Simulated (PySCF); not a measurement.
# CCSD(T)/ANO-R1 (max memory mb 1860) run of SnSiH4F2 (SMILES [F][SnH]([F])[SiH3])

Wanted: the energy of SnSiH4F2. The job is set up through a Python script.

The results are computed with PySCF 2.14.0.

## 1. Starting point

The species is SnSiH4F2 (8 atoms), meant as a singlet with charge 0. As SMILES, `[F][SnH]([F])[SiH3]`. The coordinates come from a PBE0-D4/def2-TZVP relaxation.

Bond lengths: F1–Sn2 1.919 Å, Sn2–F3 1.919 Å, Sn2–Si4 2.563 Å, Sn2–H5 1.703 Å, Si4–H6 1.483 Å, Si4–H7 1.481 Å, Si4–H8 1.483 Å. Some angles: F1–Sn2–F3 102.5°, F1–Sn2–Si4 107.2°, F3–Sn2–Si4 107.1°, F1–Sn2–H5 105.1°, F3–Sn2–H5 105.1°, Si4–Sn2–H5 127.3°, Sn2–Si4–H6 108.2°, Sn2–Si4–H7 107.6°, Sn2–Si4–H8 108.1°, H6–Si4–H7 111.2°.

## 2. A single-point energy at CCSD(T)/ANO-R1 (max memory mb 1860)

job.py

```python
from pyscf import gto, cc

mol = gto.M(
    atom='''
F    1.543100  -1.599200   1.156700
Sn   1.193800  -0.045200   0.086200
F    1.792300  -0.595200  -1.652200
Si  -1.351200   0.229100  -0.044600
H    2.330800   1.113200   0.601300
H   -1.854900   0.539400   1.315400
H   -1.914000  -1.045900  -0.545400
H   -1.647900   1.346800  -0.973100
''',
    basis='ano-r1',
    max_memory=1860,
    verbose=4,
)

mf = mol.RHF()
mf.kernel()

mycc = cc.CCSD(mf, frozen=25)
mycc.kernel()
e_t = mycc.ccsd_t()
etot = mycc.e_tot + e_t
print('Final energy', etot)
```

On the command line:

```console
$ OMP_NUM_THREADS=1 python job.py
```

Standard output:

```text
PySCF version 2.14.0

[INPUT] num. atoms = 8
[INPUT] num. electrons = 86
[INPUT] charge = 0
[INPUT] spin (= nelec alpha-beta = 2S) = 0
[INPUT] symmetry False subgroup None
[INPUT] Mole.unit = angstrom
[INPUT] Symbol           X                Y                Z      unit          X                Y                Z       unit  Magmom
[INPUT]  1 F      1.543100000000  -1.599200000000   1.156700000000 AA    2.916036382816  -3.022050018404   2.185846208284 Bohr   0.0
[INPUT]  2 Sn     1.193800000000  -0.045200000000   0.086200000000 AA    2.255955047506  -0.085415620830   0.162894391938 Bohr   0.0
[INPUT]  3 F      1.792300000000  -0.595200000000  -1.652200000000 AA    3.386956133058  -1.124764989341  -3.122205503006 Bohr   0.0
[INPUT]  4 Si    -1.351200000000   0.229100000000  -0.044600000000 AA   -2.553397939512   0.432936255138  -0.084281785156 Bohr   0.0
[INPUT]  5 H      2.330800000000   1.113200000000   0.601300000000 AA    4.404573651136   2.103643121866   1.136292318701 Bohr   0.0
[INPUT]  6 H     -1.854900000000   0.539400000000   1.315400000000 AA   -3.505252988456   1.019318271590   2.485745744253 Bohr   0.0
[INPUT]  7 H     -1.914000000000  -1.045900000000  -0.545400000000 AA   -3.616935802418  -1.976464553683  -1.030656628338 Bohr   0.0
[INPUT]  8 H     -1.647900000000   1.346800000000  -0.973100000000 AA   -3.114079680671   2.545083144564  -1.838892491814 Bohr   0.0

nuclear repulsion = 511.155803442093
number of shells = 21
number of NR pGTOs = 453
number of NR cGTOs = 109
basis = ano-r1
ecp = {}

******** <class 'pyscf.scf.hf.RHF'> ********
method = RHF
initial guess = minao
damping factor = 0
level_shift factor = 0
DIIS = <class 'pyscf.scf.diis.CDIIS'>
diis_start_cycle = 1
diis_space = 8
diis_damp = 0
SCF conv_tol = 1e-09
SCF conv_tol_grad = None
SCF max_cycles = 50
direct_scf = True
direct_scf_tol = 1e-13
Set gradient conv threshold to 3.16228e-05
Initial guess from minao.
init E= -6366.99116709593
  HOMO = -0.286281257605974  LUMO = 0.0378274000457686  gap/eV = 8.81945
cycle= 1 E= -6367.5112962552  delta_E= -0.52  |g|= 0.916  |ddm|= 3.14
  HOMO = -0.42764288972298  LUMO = 0.0516434930033669  gap/eV = 13.04205
cycle= 2 E= -6367.6279285135  delta_E= -0.117  |g|= 0.594  |ddm|= 1.05
  HOMO = -0.427899333401789  LUMO = 0.0728916552881529  gap/eV = 13.62722
cycle= 3 E= -6367.68341022819  delta_E= -0.0555  |g|= 0.0465  |ddm|= 0.396
  HOMO = -0.421800843025252  LUMO = 0.076291318910076  gap/eV = 13.55378
cycle= 4 E= -6367.68469418086  delta_E= -0.00128  |g|= 0.012  |ddm|= 0.0894
  HOMO = -0.424318215142986  LUMO = 0.0759436854327453  gap/eV = 13.61282
cycle= 5 E= -6367.68476631161  delta_E= -7.21e-05  |g|= 0.00359  |ddm|= 0.0196
  HOMO = -0.424558712948747  LUMO = 0.0758735997033368  gap/eV = 13.61746
cycle= 6 E= -6367.68477372327  delta_E= -7.41e-06  |g|= 0.00124  |ddm|= 0.00636
  HOMO = -0.424483478245922  LUMO = 0.0758950872353577  gap/eV = 13.61599
cycle= 7 E= -6367.68477460411  delta_E= -8.81e-07  |g|= 0.000331  |ddm|= 0.00254
  HOMO = -0.424474100996774  LUMO = 0.0758964323158748  gap/eV = 13.61578
cycle= 8 E= -6367.68477467445  delta_E= -7.03e-08  |g|= 7.55e-05  |ddm|= 0.000778
  HOMO = -0.424464636694847  LUMO = 0.0758974440393017  gap/eV = 13.61555
cycle= 9 E= -6367.68477467855  delta_E= -4.1e-09  |g|= 1.52e-05  |ddm|= 0.000188
  HOMO = -0.424462319216198  LUMO = 0.0758977722779792  gap/eV = 13.61549
cycle= 10 E= -6367.68477467875  delta_E= -2.02e-10  |g|= 4.61e-06  |ddm|= 3.66e-05
  HOMO = -0.424462992328593  LUMO = 0.0758976687440764  gap/eV = 13.61551
Extra cycle  E= -6367.68477467874  delta_E= 9.09e-12  |g|= 2e-06  |ddm|= 6.88e-06
converged SCF energy = -6367.68477467874

******** <class 'pyscf.cc.ccsd.CCSD'> ********
CC2 = 0
CCSD nocc = 18, nmo = 84
frozen orbitals 25
max_cycle = 50
direct = 0
conv_tol = 1e-07
conv_tol_normt = 1e-05
diis_space = 6
diis_start_cycle = 0
diis_start_energy_diff = 1e+09
Init t2, MP2 energy = -6368.56237326888  E_corr(MP2) -0.877598590133996
Init E_corr(CCSD) = -0.877598590135595
cycle = 1  E_corr(CCSD) = -0.866528800944939  dE = 0.0110697892  norm(t1,t2) = 0.0768256
cycle = 2  E_corr(CCSD) = -0.886558252067599  dE = -0.0200294511  norm(t1,t2) = 0.0233049
cycle = 3  E_corr(CCSD) = -0.886603399890281  dE = -4.51478227e-05  norm(t1,t2) = 0.0145112
cycle = 4  E_corr(CCSD) = -0.889189898529406  dE = -0.00258649864  norm(t1,t2) = 0.00502279
cycle = 5  E_corr(CCSD) = -0.889315634956213  dE = -0.000125736427  norm(t1,t2) = 0.00126931
cycle = 6  E_corr(CCSD) = -0.889210013355184  dE = 0.000105621601  norm(t1,t2) = 0.000490945
cycle = 7  E_corr(CCSD) = -0.889185470104769  dE = 2.45432504e-05  norm(t1,t2) = 0.000121009
cycle = 8  E_corr(CCSD) = -0.88918942898682  dE = -3.95888205e-06  norm(t1,t2) = 4.42713e-05
cycle = 9  E_corr(CCSD) = -0.889192121080173  dE = -2.69209335e-06  norm(t1,t2) = 1.81888e-05
cycle = 10  E_corr(CCSD) = -0.889191863289423  dE = 2.5779075e-07  norm(t1,t2) = 6.21823e-06
cycle = 11  E_corr(CCSD) = -0.889191998462064  dE = -1.35172641e-07  norm(t1,t2) = 2.5783e-06
cycle = 12  E_corr(CCSD) = -0.889192034351829  dE = -3.58897652e-08  norm(t1,t2) = 1.11254e-06
CCSD converged
E(CCSD) = -6368.573966713096  E_corr = -0.8891920343518294
CCSD(T) correction = -0.0135959793291893
Final energy -6368.587562692424
```

It took 4.2 min on 1 thread of AMD EPYC (Zen 3), shared host; peak memory 0.67 GiB.

## 3. Summary of results

Level: CCSD(T)/ANO-R1 (max memory mb 1860), 25 core orbitals frozen.

```
                                    quantity           value
                                total energy  -6368.58756 Eh
        dipole moment (Hartree–Fock density)          3.90 D
         HOMO energy (Hartree–Fock orbitals)       -11.55 eV
         LUMO energy (Hartree–Fock orbitals)         2.07 eV
       HOMO–LUMO gap (Hartree–Fock orbitals)        13.62 eV
correlation energy (25 core orbitals frozen)      -902.8 mEh
                              (T) correction      -13.60 mEh
                               T1 diagnostic           0.013
```

**Reading.** The triples make up 1.5 % of the correlation energy. The basis was made for a relativistic Hamiltonian, but the run is non-relativistic.
